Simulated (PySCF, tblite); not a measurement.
# SiF4: protonation, NMR shifts, part 2 of 3

tblite 0.8.0 and PySCF 2.14.0. Atoms count from 0. The steps go on from the part before.

### 11 Single point (SiHF4+): wB97X-D3(BJ)/def2-TZVP

Geometry: PBE0-D3(BJ)/def2-SVP.

Job settings and geometry (Å):

```
{"job": {"kind": "sp", "xc": "wB97X", "basis": "def2-TZVP", "d3": "d3bj", "grid": 2}, "charge": 1, "multiplicity": 1}
F      1.502423    -0.456412     0.177752
Si    -0.228010     0.112716    -0.014160
F      0.066188     1.628598    -0.178727
F     -0.830015    -0.375349     1.335796
F     -0.628001    -0.699851    -1.281444
H      1.862205    -1.339930     0.140628
```

What it wrote:

```text
coarse grid: 6592 points
cycle   1  E = -689.4054820212  dE =  8.882e-01  |g| = 8.999e-01  |ddm| = 2.166e+00
cycle   2  E = -689.4336473128  dE = -2.817e-02  |g| = 9.454e-01  |ddm| = 1.042e+00
cycle   3  E = -689.5514474089  dE = -1.178e-01  |g| = 7.812e-02  |ddm| = 4.235e-01
cycle   4  E = -689.5522367976  dE = -7.894e-04  |g| = 1.988e-02  |ddm| = 4.163e-02
cycle   5  E = -689.5522915004  dE = -5.470e-05  |g| = 1.079e-02  |ddm| = 1.611e-02
cycle   6  E = -689.5523067215  dE = -1.522e-05  |g| = 1.293e-03  |ddm| = 4.291e-03
cycle   7  E = -689.5523071436  dE = -4.221e-07  |g| = 2.847e-04  |ddm| = 1.343e-03
final grid: 63720 points
cycle   8  E = -689.5657065753  dE = -7.256e-05  |g| = 1.102e-02  |ddm| = 1.274e-02
cycle   9  E = -689.5657058102  dE =  7.652e-07  |g| = 1.109e-02  |ddm| = 7.436e-03
cycle  10  E = -689.5657209668  dE = -1.516e-05  |g| = 4.823e-04  |ddm| = 4.069e-03
cycle  11  E = -689.5657209911  dE = -2.437e-08  |g| = 2.381e-04  |ddm| = 2.342e-04
cycle  12  E = -689.5657209984  dE = -7.309e-09  |g| = 5.902e-05  |ddm| = 1.141e-04
converged SCF energy = -689.5657209984
```

It took 9.3 s on 1 thread of Intel Xeon Platinum 8259CL at 2.50GHz, shared host; peak memory 0.6 GiB.

### 12 Single point (SiF₄): wB97X-D3(BJ)/def2-TZVP in dimethylsulfoxide

Geometry: PBE0-D3(BJ)/def2-SVP.

Job settings and geometry (Å):

```
{"job": {"kind": "sp", "xc": "wB97X", "basis": "def2-TZVP", "d3": "d3bj", "grid": 2, "solvent": "dimethylsulfoxide"}, "charge": 0, "multiplicity": 1}
F      1.552397    -0.255307     0.217703
Si     0.003413     0.000712    -0.006958
F     -0.247713     1.552743    -0.214607
F     -0.805958    -0.501103     1.261594
F     -0.483131    -0.791788    -1.291978
```

What it wrote:

```text
final grid: 58344 points
cycle   1  E = -689.3727241363  dE = -6.819e-05  |g| = 8.339e-03  |ddm| = 3.031e-02
cycle   2  E = -689.3727285544  dE = -4.418e-06  |g| = 7.275e-03  |ddm| = 8.376e-03
cycle   3  E = -689.3727353715  dE = -6.817e-06  |g| = 9.600e-04  |ddm| = 3.125e-03
cycle   4  E = -689.3727355135  dE = -1.420e-07  |g| = 1.659e-04  |ddm| = 7.545e-04
cycle   5  E = -689.3727355257  dE = -1.225e-08  |g| = 2.773e-05  |ddm| = 3.839e-04
cycle   6  E = -689.3727355259  dE = -1.264e-10  |g| = 3.614e-06  |ddm| = 2.826e-05
converged SCF energy = -689.3727355259
```

Wall time 6.8 s (1 thread of Intel Xeon Platinum 8259CL at 2.50GHz, shared host); peak memory 0.61 GiB.

### 13 Single point (SiHF₄+): wB97X-D3(BJ)/def2-TZVP in dimethylsulfoxide

Geometry: PBE0-D3(BJ)/def2-SVP.

Job settings and geometry (Å):

```
{"job": {"kind": "sp", "xc": "wB97X", "basis": "def2-TZVP", "d3": "d3bj", "grid": 2, "solvent": "dimethylsulfoxide"}, "charge": 1, "multiplicity": 1}
F      1.502423    -0.456412     0.177752
Si    -0.228010     0.112716    -0.014160
F      0.066188     1.628598    -0.178727
F     -0.830015    -0.375349     1.335796
F     -0.628001    -0.699851    -1.281444
H      1.862205    -1.339930     0.140628
```

What it wrote:

```text
final grid: 63720 points
cycle   1  E = -689.6777083496  dE = -1.556e-03  |g| = 2.655e-02  |ddm| = 1.089e-01
cycle   2  E = -689.6777968077  dE = -8.846e-05  |g| = 2.304e-02  |ddm| = 2.658e-02
cycle   3  E = -689.6778669414  dE = -7.013e-05  |g| = 3.917e-03  |ddm| = 1.064e-02
cycle   4  E = -689.6778711184  dE = -4.177e-06  |g| = 8.423e-04  |ddm| = 4.288e-03
cycle   5  E = -689.6778713831  dE = -2.647e-07  |g| = 3.954e-04  |ddm| = 1.307e-03
cycle   6  E = -689.6778714055  dE = -2.244e-08  |g| = 6.804e-05  |ddm| = 1.837e-04
cycle   7  E = -689.6778714072  dE = -1.682e-09  |g| = 1.580e-05  |ddm| = 9.821e-05
converged SCF energy = -689.6778714072
```

It took 8.4 s on 1 thread of Intel Xeon Platinum 8259CL at 2.50GHz, shared host; peak memory 0.63 GiB.

### 14 Single point (SiF4): wB97X-D3(BJ)/def2-TZVP in dichloromethane

Geometry: PBE0-D3(BJ)/def2-SVP.

Job settings and geometry (Å):

```
{"job": {"kind": "sp", "xc": "wB97X", "basis": "def2-TZVP", "d3": "d3bj", "grid": 2, "solvent": "dichloromethane"}, "charge": 0, "multiplicity": 1}
F      1.552397    -0.255307     0.217703
Si     0.003413     0.000712    -0.006958
F     -0.247713     1.552743    -0.214607
F     -0.805958    -0.501103     1.261594
F     -0.483131    -0.791788    -1.291978
```

What it wrote:

```text
final grid: 58344 points
cycle   1  E = -689.3724239191  dE = -5.038e-05  |g| = 7.230e-03  |ddm| = 2.616e-02
cycle   2  E = -689.3724271681  dE = -3.249e-06  |g| = 6.327e-03  |ddm| = 7.221e-03
cycle   3  E = -689.3724323266  dE = -5.159e-06  |g| = 8.265e-04  |ddm| = 2.719e-03
cycle   4  E = -689.3724324305  dE = -1.039e-07  |g| = 1.404e-04  |ddm| = 6.359e-04
cycle   5  E = -689.3724324393  dE = -8.798e-09  |g| = 2.389e-05  |ddm| = 3.236e-04
converged SCF energy = -689.3724324393
```

It took 6.1 s on 1 thread of Intel Xeon Platinum 8259CL at 2.50GHz, shared host; peak memory 0.61 GiB.

### 15 Single point (SiHF4+): wB97X-D3(BJ)/def2-TZVP in dichloromethane

Geometry: PBE0-D3(BJ)/def2-SVP.

Job settings and geometry (Å):

```
{"job": {"kind": "sp", "xc": "wB97X", "basis": "def2-TZVP", "d3": "d3bj", "grid": 2, "solvent": "dichloromethane"}, "charge": 1, "multiplicity": 1}
F      1.502423    -0.456412     0.177752
Si    -0.228010     0.112716    -0.014160
F      0.066188     1.628598    -0.178727
F     -0.830015    -0.375349     1.335796
F     -0.628001    -0.699851    -1.281444
H      1.862205    -1.339930     0.140628
```

What it wrote:

```text
final grid: 63720 points
cycle   1  E = -689.6666887135  dE = -1.189e-03  |g| = 2.335e-02  |ddm| = 9.574e-02
cycle   2  E = -689.6667524404  dE = -6.373e-05  |g| = 2.045e-02  |ddm| = 2.284e-02
cycle   3  E = -689.6668073811  dE = -5.494e-05  |g| = 3.348e-03  |ddm| = 9.369e-03
cycle   4  E = -689.6668103208  dE = -2.940e-06  |g| = 7.246e-04  |ddm| = 3.514e-03
cycle   5  E = -689.6668105149  dE = -1.942e-07  |g| = 3.460e-04  |ddm| = 1.113e-03
cycle   6  E = -689.6668105320  dE = -1.709e-08  |g| = 5.771e-05  |ddm| = 1.586e-04
cycle   7  E = -689.6668105332  dE = -1.208e-09  |g| = 1.346e-05  |ddm| = 8.276e-05
converged SCF energy = -689.6668105332
```

Run time: 8.1 s. Hardware: 1 thread of Intel Xeon Platinum 8259CL at 2.50GHz, shared host; peak memory 0.63 GiB.

### 16 Protonation: wB97X-D3(BJ)/def2-TZVP

This step combines the energies above: geometries from PBE0-D3(BJ)/def2-SVP, zero-point and thermal terms from PBE0-D3(BJ)/def2-SVP.

Job settings and geometry (Å):

```
{"job": {"kind": "pa", "geom": {"xc": "PBE0", "basis": "def2-SVP", "d3": "d3bj", "grid": 1}, "hess": 1, "level": {"xc": "wB97X", "basis": "def2-TZVP", "d3": "d3bj", "solvents": ["dimethylsulfoxide", "dichloromethane"]}}, "charge": 0, "multiplicity": 1}
F      1.552397    -0.255307     0.217703
Si     0.003413     0.000712    -0.006958
F     -0.247713     1.552743    -0.214607
F     -0.805958    -0.501103     1.261594
F     -0.483131    -0.791788    -1.291978
```

Output (the driver's rows laid out field by field):

```text
protonation site by site, wB97X-D3(BJ)/def2-TZVP // PBE0-D3(BJ)/def2-SVP

row 1
  formula                 F4HSi
  charge                  1
  multiplicity            1
  smiles                  F[Si](F)(F)[FH+]
  kept                    yes
  pieces                  1
  point_group             C1
  atom                    0
  element                 F
  electronic              512.29
  enthalpy                491.57
  free_energy             473.12
  solution                dimethylsulfoxide 761.97, dichloromethane 733.72
  share_gas               1.0
  share_solution          dimethylsulfoxide 1.0, dichloromethane 1.0
```

Wall time 4 min (1 thread of Intel Xeon Platinum 8259CL at 2.50GHz, shared host); peak memory 0.63 GiB.

Energy given off on adding a proton (kJ/mol, gas phase, 298 K for the thermal columns):

```csv
site,product,electronic,enthalpy,free energy
F0,F[Si](F)(F)[FH+],512.3,491.6,473.1
```

Free energies in a continuum (kJ/mol, same sign; the bare proton is left unsolvated, so these are no solution acidities or basicities): dichloromethane: F0 733.7; dimethylsulfoxide: F0 762.0.

### 17 NMR shifts: GIAO PBE0/pcSseg-1

Job settings and geometry (Å):

```
{"job": {"kind": "nmr", "xc": "PBE0", "basis": "pcSseg-1", "pop": false}, "charge": 0, "multiplicity": 1}
F      1.552397    -0.255307     0.217703
Si     0.003413     0.000712    -0.006958
F     -0.247713     1.552743    -0.214607
F     -0.805958    -0.501103     1.261594
F     -0.483131    -0.791788    -1.291978
```

With the program's defaults for keys left out, this is: GIAO PBE0/pcSseg-1 NMR shielding, non-relativistic, gas phase.

What it wrote:

```text
coarse grid: 5968 points
cycle   1  E = -688.3938683314  dE =  5.160e-01  |g| = 9.317e-01  |ddm| = 2.265e+00
cycle   2  E = -688.2812766002  dE =  1.126e-01  |g| = 1.318e+00  |ddm| = 1.202e+00
cycle   3  E = -688.5276758166  dE = -2.464e-01  |g| = 2.456e-02  |ddm| = 6.814e-01
cycle   4  E = -688.5277515856  dE = -7.577e-05  |g| = 6.655e-03  |ddm| = 2.046e-02
cycle   5  E = -688.5277570658  dE = -5.480e-06  |g| = 3.919e-04  |ddm| = 4.364e-03
final grid: 58344 points
cycle   6  E = -688.5786842879  dE = -2.473e-05  |g| = 1.356e-03  |ddm| = 6.658e-03
cycle   7  E = -688.5786843710  dE = -8.311e-08  |g| = 8.194e-04  |ddm| = 8.571e-04
cycle   8  E = -688.5786844263  dE = -5.523e-08  |g| = 4.058e-04  |ddm| = 4.604e-04
cycle   9  E = -688.5786844489  dE = -2.259e-08  |g| = 3.270e-05  |ddm| = 1.815e-04
cycle  10  E = -688.5786844489  dE = -6.912e-11  |g| = 1.570e-05  |ddm| = 1.601e-05
converged SCF energy = -688.5786844489

GIAO shielding tensors (ppm)
atom      isotropic    diamagn.    paramagn.     s11        s22        s33       span
  0 F      338.373     467.810    -129.437    295.922    296.002    423.197    127.275
  1 Si     455.126     877.130    -422.004    455.022    455.158    455.199      0.177
  2 F      338.382     467.809    -129.426    295.939    296.019    423.189    127.251
  3 F      338.361     467.825    -129.463    295.901    295.914    423.268    127.367
  4 F      338.364     467.808    -129.444    295.899    295.914    423.279    127.379
```

It took 6.6 s on 1 thread of Intel Xeon Platinum 8259CL at 2.50GHz, shared host.

Shifts follow as δ = σ(reference) − σ, with reference shieldings (ppm) from runs at the same level and on the same kind of geometry: $^{29}$Si TMS 352.0, $^{19}$F CFCl3 177.2. The references are single molecules in the gas phase, so shifts against H2O, NH3, PH3, H3PO4 or CFCl3 are not on the usual liquid scales and can be off by tens of ppm. Atoms listed in one row are averaged.

```csv
atoms,environment,σ (ppm),δ (ppm)
"F0, F2, F3, F4",fluorine bonded to Si,338.4,-161.1
Si1,silicon bonded to 4 F,455.1,-103.1
```

### 18 NMR shifts (SiHF4+): GIAO PBE0/pcSseg-1

Job settings and geometry (Å):

```
{"job": {"kind": "nmr", "xc": "PBE0", "basis": "pcSseg-1", "pop": false}, "charge": 1, "multiplicity": 1}
F      1.502423    -0.456412     0.177752
Si    -0.228010     0.112716    -0.014160
F      0.066188     1.628598    -0.178727
F     -0.830015    -0.375349     1.335796
F     -0.628001    -0.699851    -1.281444
H      1.862205    -1.339930     0.140628
```

With the program's defaults for keys left out, this is: GIAO PBE0/pcSseg-1 NMR shielding, non-relativistic, gas phase.

What it wrote:

```text
coarse grid: 6592 points
cycle   1  E = -688.5840895695  dE =  9.640e-01  |g| = 8.769e-01  |ddm| = 2.370e+00
cycle   2  E = -688.4660083632  dE =  1.181e-01  |g| = 1.303e+00  |ddm| = 1.389e+00
cycle   3  E = -688.7162281605  dE = -2.502e-01  |g| = 7.989e-02  |ddm| = 7.654e-01
cycle   4  E = -688.7169110506  dE = -6.829e-04  |g| = 3.523e-02  |ddm| = 4.453e-02
cycle   5  E = -688.7170687344  dE = -1.577e-04  |g| = 8.028e-03  |ddm| = 1.565e-02
cycle   6  E = -688.7170770025  dE = -8.268e-06  |g| = 7.002e-04  |ddm| = 3.819e-03
final grid: 63720 points
cycle   7  E = -688.7682302707  dE = -3.836e-05  |g| = 2.150e-03  |ddm| = 9.635e-03
cycle   8  E = -688.7682302458  dE =  2.490e-08  |g| = 2.153e-03  |ddm| = 2.348e-03
cycle   9  E = -688.7682308366  dE = -5.908e-07  |g| = 5.266e-04  |ddm| = 1.167e-03
cycle  10  E = -688.7682308726  dE = -3.599e-08  |g| = 9.477e-05  |ddm| = 2.440e-04
cycle  11  E = -688.7682308734  dE = -8.342e-10  |g| = 4.761e-05  |ddm| = 5.269e-05
cycle  12  E = -688.7682308737  dE = -3.010e-10  |g| = 5.100e-06  |ddm| = 2.072e-05
converged SCF energy = -688.7682308737

GIAO shielding tensors (ppm)
atom      isotropic    diamagn.    paramagn.     s11        s22        s33       span
  0 F      357.829     464.979    -107.151    318.903    338.820    415.762     96.859
  1 Si     455.128     876.064    -420.936    363.487    495.294    506.603    143.115
  2 F      322.196     463.191    -140.995    266.643    275.671    424.275    157.632
  3 F      318.801     463.748    -144.947    264.484    272.657    419.262    154.778
  4 F      319.644     464.077    -144.433    266.405    273.667    418.860    152.455
  5 H       21.975      24.404      -2.429     13.502     14.441     37.981     24.479
```

Run time: 6.4 s. Hardware: 1 thread of Intel Xeon Platinum 8259CL at 2.50GHz, shared host.

Shifts follow as δ = σ(reference) − σ, with reference shieldings (ppm) from runs at the same level and on the same kind of geometry: $^{1}$H TMS 31.27, $^{29}$Si TMS 352.0, $^{19}$F CFCl3 177.2. The references are single molecules in the gas phase, so shifts against H2O, NH3, PH3, H3PO4 or CFCl3 are not on the usual liquid scales and can be off by tens of ppm. Atoms listed in one row are averaged.

| atoms | environment | σ (ppm) | δ (ppm) |
| --- | --- | --- | --- |
| H5 | hydrogen on a fluorine bonded to Si | 21.97 | 9.29 |
| F2, F3, F4 | fluorine bonded to Si | 320.2 | -143.0 |
| F0 | fluorine bonded to Si, H | 357.8 | -180.6 |
| Si1 | silicon bonded to 4 F | 455.1 | -103.1 |

### 19 Spectra of the species

Job settings and geometry (Å):

```
{"job": {"kind": "pa", "geom": {"xc": "PBE0", "basis": "def2-SVP", "d3": "d3bj", "grid": 1}, "hess": 1, "level": {"xc": "wB97X", "basis": "def2-TZVP", "d3": "d3bj", "solvents": ["dimethylsulfoxide", "dichloromethane"]}, "spectra": true}, "charge": 0, "multiplicity": 1}
F      1.552397    -0.255307     0.217703
Si     0.003413     0.000712    -0.006958
F     -0.247713     1.552743    -0.214607
F     -0.805958    -0.501103     1.261594
F     -0.483131    -0.791788    -1.291978
```

What it wrote:

```text
nmr F[Si](F)(F)F +0: GIAO PBE0/pcSseg-1 NMR shielding, non-relativistic, gas phase
nmr F[Si](F)(F)[FH+] +1: GIAO PBE0/pcSseg-1 NMR shielding, non-relativistic, gas phase
```

Run time: 13 s. Hardware: 1 thread of Intel Xeon Platinum 8259CL at 2.50GHz, shared host.

This step only lists the spectra that were run on the species above.

### 20 Single point (SiF4): HF/ma-def2-SVP

Geometry: PBE0-D3(BJ)/def2-SVP.

Job settings and geometry (Å):

```
{"job": {"kind": "sp", "xc": "HF", "basis": "ma-def2-SVP", "grid": 2, "scf": {"conv": 1e-10, "max_cycle": 100}}, "charge": 0, "multiplicity": 1}
F      1.552397    -0.255307     0.217703
Si     0.003413     0.000712    -0.006958
F     -0.247713     1.552743    -0.214607
F     -0.805958    -0.501103     1.261594
F     -0.483131    -0.791788    -1.291978
```

What it wrote:

```text
final grid: 58344 points
cycle   1  E = -686.4410196195  dE =  2.587e-01  |g| = 7.525e-01  |ddm| = 2.440e+00
cycle   2  E = -686.5195673955  dE = -7.855e-02  |g| = 3.817e-01  |ddm| = 1.171e+00
cycle   3  E = -686.5424785897  dE = -2.291e-02  |g| = 5.136e-02  |ddm| = 2.955e-01
cycle   4  E = -686.5429282631  dE = -4.497e-04  |g| = 7.136e-03  |ddm| = 4.509e-02
cycle   5  E = -686.5429456730  dE = -1.741e-05  |g| = 7.664e-04  |ddm| = 1.350e-02
cycle   6  E = -686.5429458929  dE = -2.199e-07  |g| = 1.130e-04  |ddm| = 1.613e-03
cycle   7  E = -686.5429458991  dE = -6.151e-09  |g| = 2.312e-05  |ddm| = 4.060e-04
cycle   8  E = -686.5429458993  dE = -2.167e-10  |g| = 1.030e-05  |ddm| = 5.275e-05
cycle   9  E = -686.5429458993  dE = -2.819e-11  |g| = 2.265e-06  |ddm| = 1.018e-05
converged SCF energy = -686.5429458993
```

Wall time 0.66 s (1 thread of Intel Xeon Platinum 8259CL at 2.50GHz, shared host).

### 21 Single point (SiHF₄+): HF/ma-def2-SVP

Geometry: PBE0-D3(BJ)/def2-SVP.

Job settings and geometry (Å):

```
{"job": {"kind": "sp", "xc": "HF", "basis": "ma-def2-SVP", "grid": 2, "scf": {"conv": 1e-10, "max_cycle": 100}}, "charge": 1, "multiplicity": 1}
F      1.502423    -0.456412     0.177752
Si    -0.228010     0.112716    -0.014160
F      0.066188     1.628598    -0.178727
F     -0.830015    -0.375349     1.335796
F     -0.628001    -0.699851    -1.281444
H      1.862205    -1.339930     0.140628
```

What it wrote:

```text
final grid: 63720 points
cycle   1  E = -686.6102146952  dE =  7.491e-01  |g| = 7.574e-01  |ddm| = 2.589e+00
cycle   2  E = -686.7089016072  dE = -9.869e-02  |g| = 3.548e-01  |ddm| = 1.283e+00
cycle   3  E = -686.7287591334  dE = -1.986e-02  |g| = 7.326e-02  |ddm| = 2.996e-01
cycle   4  E = -686.7296499412  dE = -8.908e-04  |g| = 9.859e-03  |ddm| = 6.057e-02
cycle   5  E = -686.7296827699  dE = -3.283e-05  |g| = 2.261e-03  |ddm| = 1.407e-02
cycle   6  E = -686.7296842097  dE = -1.440e-06  |g| = 9.784e-04  |ddm| = 2.708e-03
cycle   7  E = -686.7296844783  dE = -2.686e-07  |g| = 2.141e-04  |ddm| = 1.041e-03
cycle   8  E = -686.7296844993  dE = -2.101e-08  |g| = 4.165e-05  |ddm| = 4.122e-04
cycle   9  E = -686.7296845001  dE = -8.190e-10  |g| = 7.427e-06  |ddm| = 8.236e-05
cycle  10  E = -686.7296845001  dE = -2.592e-11  |g| = 2.442e-06  |ddm| = 1.524e-05
converged SCF energy = -686.7296845001
```

It took 0.81 s on 1 thread of Intel Xeon Platinum 8259CL at 2.50GHz, shared host.

[end of part 2 of 3]
